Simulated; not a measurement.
# HfNi: the cost of one run

Program: an electronic-structure code. Level of theory: DFT PBE, scalar-relativistic, plane waves, PAW. These are calculated values, not measurements.

## Step 1: The structure to begin with

It takes space group Cmcm (No. 63, orthorhombic). The conventional cell has a = 3.202 Å, b = 9.834 Å, c = 4.035 Å, α = 90.00°, β = 90.00°, γ = 90.00°. Hf (site symmetry m2m) has 7 Ni at 2.63 to 2.72 Å as nearest neighbours. Ni (site symmetry m2m) is surrounded by 2 Ni at 2.61 Å and 7 Hf at 2.63 to 2.72 Å.

Structure file:

```cif
data_structure
_symmetry_space_group_name_H-M 'Cmcm'
_symmetry_Int_Tables_number 63
_cell_length_a 3.2019
_cell_length_b 9.8339
_cell_length_c 4.0349
_cell_angle_alpha 90.000
_cell_angle_beta 90.000
_cell_angle_gamma 90.000
_cell_volume 127.05
loop_
_atom_site_label
_atom_site_type_symbol
_atom_site_symmetry_multiplicity
_atom_site_Wyckoff_symbol
_atom_site_fract_x
_atom_site_fract_y
_atom_site_fract_z
_atom_site_occupancy
Hf1 Hf 4 c 0.50000 0.63899 0.75000 1
Ni1 Ni 4 c 0.50000 0.91575 0.75000 1
```

(A quick probe on a coarse mesh, which set the mesh and smearing, is not shown.)

## Step 3: Rough relaxation on the coarse mesh

Input file input.yaml:

```yaml
crystal:
  lattice:
    - [1.60093006, -4.91694006, 0.0]
    - [1.60093006, 4.91694006, 0.0]
    - [0.0, 0.0, 4.03489344]
  atoms:
    - { symbol: Hf, position: [0.8610144, 0.1389856, 0.75] }
    - { symbol: Hf, position: [0.1389856, 0.8610144, 0.25] }
    - { symbol: Ni, position: [0.58425451, 0.41574549, 0.75] }
    - { symbol: Ni, position: [0.41574549, 0.58425451, 0.25] }
basis:
  ecutwfc: 420
kpoints:
  mp_grid: { grid: [6, 6, 4] }
hamiltonian:
  xc: pbe
scf:
  occupations: { method: gaussian, width: 0.1 }
  lower_state_search: "off"
output:
  forces: true
  stress: true
  eigenvalues: true
relax:
  adjacent_minimum: "off"
  f_tol: 0.04
  max_steps: 70
  cell: { stress_tol: 0.4 }
```

On the command line:

```bash
$ dft run input.yaml --threads 4 --pin off --max-ram 8192MiB --backend cpu --events-out ev --progress --plain --runs-dir out
```

**Question.** How long does this run take on 4 threads of Arm Neoverse V1, shared host, and how much memory does it need?

About 12 s, with a peak of 0.49 GiB.
